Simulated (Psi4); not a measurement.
# CCSD(T)/cc-pVDZ run of CBrClF2 (SMILES FC(F)(Cl)Br)

What is the energy change on altering one bond length of CBrClF2 at CCSD(T)/cc-pVDZ? 

The calculation is run with Psi4 1.11.

1 further run of the same task is left out (set aside as unsound or not needed).

### 1 The structure to begin with

The species is CBrClF2 (5 atoms), meant as a singlet with charge 0. As SMILES, `FC(F)(Cl)Br`. The shape is that of a PBE0-D4/def2-TZVP optimisation.

Bond lengths: F1–C2 1.325 Å, C2–F3 1.325 Å, C2–Cl4 1.755 Å, C2–Br5 1.936 Å. Angles: F1–C2–F3 108.1°, F1–C2–Cl4 109.5°, F1–C2–Br5 109.1°, F3–C2–Cl4 109.5°, F3–C2–Br5 109.1°, Cl4–C2–Br5 111.6°.

### 2 A single-point energy at CCSD(T)/cc-pVDZ

Contents of calc.dat:

```
memory 1600 mb

molecule {
  0 1
  F     -2.09665114     0.04686521     1.53653631
  C     -0.03741658    -0.16459515     0.12680062
  F      1.55637844    -1.69602920     1.30466692
  Cl    -0.84055018    -1.45622295    -2.82003830
  Br     1.51253679     3.13089824    -0.22620022
  units au
  symmetry c1
  no_reorient
  no_com
}

set {
  basis           cc-pVDZ
  reference       rhf
  puream          true
  e_convergence   1e-09
  d_convergence   1e-08
  scf_type        pk
  num_frozen_docc 17
}

energy('ccsd(t)')
```

Launch:

```
$ psi4 -i calc.dat -o calc.out -n 1
```

calc.out (excerpt; [...] marks lines left out):

```text
[...]
  Running in c1 symmetry.
[...]
  Nuclear repulsion =  442.820372611977007
[...]
  Multiplicity = 1
[...]
  Nalpha       = 38
  Nbeta        = 38
[...]
    Number of basis functions: 87
[...]
   @RHF iter   1: -3268.37124479992235   -1.64518e+00   8.64840e-03 ADIIS/DIIS
[...]
   @RHF iter  12: -3268.61738116481956   -5.91172e-12   4.44988e-09 DIIS
[...]
    Orbital Energies [Eh]
    ---------------------
    Doubly Occupied:
       1A   -490.107178     2A   -104.873456     3A    -65.243727
       4A    -58.600706     5A    -58.599099     6A    -58.599087
       7A    -26.371217     8A    -26.371192     9A    -11.546517
      10A    -10.602215    11A     -9.892717    12A     -8.069759
      13A     -8.065813    14A     -8.065812    15A     -7.506447
      16A     -7.496451    17A     -7.496426    18A     -3.243639
      19A     -3.238663    20A     -3.238642    21A     -3.226990
      22A     -3.226985    23A     -1.741516    24A     -1.669194
      25A     -1.192280    26A     -1.076336    27A     -0.936908
      28A     -0.829331    29A     -0.798261    30A     -0.791594
      31A     -0.719143    32A     -0.681347    33A     -0.645702
      34A     -0.543272    35A     -0.503950    36A     -0.501267
[...]
  @RHF Final Energy: -3268.61738116481956
   => Energetics <=
    Nuclear Repulsion Energy =            442.8203726119770067
    One-Electron Energy =               -5428.4657092814504722
    Two-Electron Energy =                1717.0279555046536188
    Total Energy =                      -3268.6173811648195624
[...]
 Multipole Moments:
 ------------------------------------------------------------------------------------
     Multipole            Electronic (a.u.)      Nuclear  (a.u.)        Total (a.u.)
 ------------------------------------------------------------------------------------
 L = 1.  Multiply by 2.5417464519 to convert [e a0] to [Debye]
 Dipole X            :        -33.5056625           33.5624808            0.0568183
 Dipole Y            :        -68.8505926           68.9956014            0.1450088
 Dipole Z            :         29.3324457          -29.5260260           -0.1935803
 Magnitude           :                                                    0.2484537
[...]
      * MP2 total energy                      = -3269.389164047228405
[...]
      * CCSD total energy                     = -3269.411624451790885
[...]
      * CCSD(T) total energy                  = -3269.430942133431017
[...]
```

It took 76 s on 1 thread of Intel Xeon Platinum 8488C (Sapphire Rapids), shared host; peak memory 0.51 GiB.

### 3 The distorted shape at the same level

Contents of cbrclf2.xyz:

```xyz
5
CBrClF2
F     -1.436393     0.058368     1.036888
C     -0.019800    -0.087100     0.067100
F      0.823600    -0.897500     0.690400
Cl    -0.444800    -0.770600    -1.492300
Br     0.800400     1.656800    -0.119700
```

Contents of job.py:

```python
import psi4

psi4.set_memory(1600000000)
psi4.set_num_threads(1)
psi4.set_output_file('cbrclf2.out', False)

with open('cbrclf2.xyz') as f:
    atoms = ''.join(f.readlines()[2:])
mol = psi4.geometry('0 1\n' + atoms + 'symmetry c1\nno_reorient\nno_com')

options = {'basis': 'cc-pVDZ', 'puream': True, 'e_convergence': 1e-09, 'd_convergence': 1e-08, 'scf_type': 'pk', 'num_frozen_docc': 17}
psi4.set_options(options)

energy_value = psi4.energy("ccsd(t)")
print('E =', round(energy_value, 9))
for k, v in sorted(psi4.core.scalar_variables().items()):
    print(f'{k:45s} {v:18.10f}')
```

Launch:

```
$ python job.py
```

cbrclf2.out (excerpt; [...] marks lines left out):

```text
[...]
  Running in c1 symmetry.
[...]
  Nuclear repulsion =  425.321505165010137
[...]
  Multiplicity = 1
[...]
  Nalpha       = 38
  Nbeta        = 38
[...]
    Number of basis functions: 87
[...]
   @RHF iter   1: -3268.24407097094354   -2.06166e+00   9.28078e-03 DIIS/ADIIS
[...]
   @RHF iter  13: -3268.54550255347749   -1.22782e-11   7.42007e-09 DIIS
[...]
    Orbital Energies [Eh]
    ---------------------
    Doubly Occupied:
       1A   -490.129925     2A   -104.897326     3A    -65.265993
       4A    -58.623110     5A    -58.621319     6A    -58.621278
       7A    -26.398795     8A    -26.294041     9A    -11.568060
      10A    -10.624753    11A     -9.914441    12A     -8.092315
      13A     -8.088252    14A     -8.088196    15A     -7.528565
      16A     -7.517803    17A     -7.517656    18A     -3.265992
      19A     -3.260741    20A     -3.260538    21A     -3.247904
      22A     -3.247898    23A     -1.726572    24A     -1.527814
      25A     -1.209502    26A     -1.088626    27A     -0.922597
      28A     -0.785623    29A     -0.780650    30A     -0.747327
      31A     -0.635105    32A     -0.616469    33A     -0.606223
      34A     -0.567720    35A     -0.519747    36A     -0.507860
[...]
  @RHF Final Energy: -3268.54550255347749
   => Energetics <=
    Nuclear Repulsion Energy =            425.3215051650101373
    One-Electron Energy =               -5393.2551130050878783
    Two-Electron Energy =                1699.3881052866001937
    Total Energy =                      -3268.5455025534774904
[...]
 Multipole Moments:
 ------------------------------------------------------------------------------------
     Multipole            Electronic (a.u.)      Nuclear  (a.u.)        Total (a.u.)
 ------------------------------------------------------------------------------------
 L = 1.  Multiply by 2.5417464519 to convert [e a0] to [Debye]
 Dipole X            :        -27.3096096           28.0028367            0.6932270
 Dipole Y            :        -69.3734049           69.5665105            0.1931056
 Dipole Z            :         25.0114167          -25.7199436           -0.7085268
 Magnitude           :                                                    1.0098831
[...]
      * MP2 total energy                      = -3269.337711635042979
[...]
      * CCSD total energy                     = -3269.357613722222595
[...]
      * CCSD(T) total energy                  = -3269.380961915710941
```

On the terminal:

```text
E = -3269.380961916
(T) CORRECTION ENERGY                              -0.0233481935
CC D1 DIAGNOSTIC                                    0.0559556423
CC D2 DIAGNOSTIC                                    0.1874556682
CC NEW D1 DIAGNOSTIC                                0.0559556423
CC T1 DIAGNOSTIC                                    0.0124825278
CCSD CORRELATION ENERGY                            -0.8121111687
CCSD DOUBLES ENERGY                                -0.8121111687
CCSD ITERATIONS                                    18.0000000000
CCSD OPPOSITE-SPIN CORRELATION ENERGY              -0.6161812031
CCSD SAME-SPIN CORRELATION ENERGY                  -0.1959299656
CCSD SINGLES ENERGY                                 0.0000000000
CCSD TOTAL ENERGY                               -3269.3576137222
CCSD(T) CORRELATION ENERGY                         -0.8354593622
CCSD(T) TOTAL ENERGY                            -3269.3809619157
CURRENT CORRELATION ENERGY                         -0.8354593622
CURRENT ENERGY                                  -3269.3809619157
CURRENT REFERENCE ENERGY                        -3268.5455025535
DD SOLVATION ENERGY                                 0.0000000000
HF KINETIC ENERGY                                3267.1828755913
HF POTENTIAL ENERGY                             -6535.7283781448
HF TOTAL ENERGY                                 -3268.5455025535
HF VIRIAL RATIO                                     2.0004170648
MP2 CORRELATION ENERGY                             -0.7922090816
MP2 DOUBLES ENERGY                                 -0.7922090816
MP2 OPPOSITE-SPIN CORRELATION ENERGY               -0.5717249156
MP2 SAME-SPIN CORRELATION ENERGY                   -0.2204841660
MP2 SINGLES ENERGY                                 -0.0000000000
MP2 TOTAL ENERGY                                -3269.3377116350
NUCLEAR REPULSION ENERGY                          425.3215051650
ONE-ELECTRON ENERGY                             -5393.2551130051
PCM POLARIZATION ENERGY                             0.0000000000
PE ENERGY                                           0.0000000000
SCF ITERATION ENERGY                            -3268.5455025535
SCF ITERATIONS                                     13.0000000000
SCF TOTAL ENERGY                                -3268.5455025535
TWO-ELECTRON ENERGY                              1699.3881052866
```

Wall time 90 s (1 thread of Intel Xeon Platinum 8488C (Sapphire Rapids), shared host); peak memory 0.52 GiB.

### 4 Summary of results

At CCSD(T)/cc-pVDZ, 17 core orbitals frozen:

```
                                                         quantity           value
                                        first shape: total energy  -3269.43094 Eh
                 first shape: HOMO energy (Hartree–Fock orbitals)       -12.01 eV
                 first shape: LUMO energy (Hartree–Fock orbitals)         2.84 eV
               first shape: HOMO–LUMO gap (Hartree–Fock orbitals)        14.85 eV
        first shape: correlation energy (17 core orbitals frozen)      -813.6 mEh
                                      first shape: (T) correction      -19.32 mEh
                                       first shape: T1 diagnostic           0.010
                                    distorted shape: total energy  -3269.38096 Eh
             distorted shape: HOMO energy (Hartree–Fock orbitals)       -12.44 eV
             distorted shape: LUMO energy (Hartree–Fock orbitals)         1.73 eV
           distorted shape: HOMO–LUMO gap (Hartree–Fock orbitals)        14.17 eV
    distorted shape: correlation energy (17 core orbitals frozen)      -835.5 mEh
                                  distorted shape: (T) correction      -23.35 mEh
                                   distorted shape: T1 diagnostic           0.012
energy change with the F1–C2 bond stretched from 1.325 to 1.723 Å        1.360 eV
```

In words: With the F1–C2 bond stretched from 1.325 to 1.723 Å the energy rises by 1.36 eV (131 kJ/mol). The first shape isn't relaxed at this level, so the change isn't measured from a minimum. The triples (first shape) make up 2.4 % of the correlation energy. The triples (distorted shape) make up 2.8 % of the correlation energy.
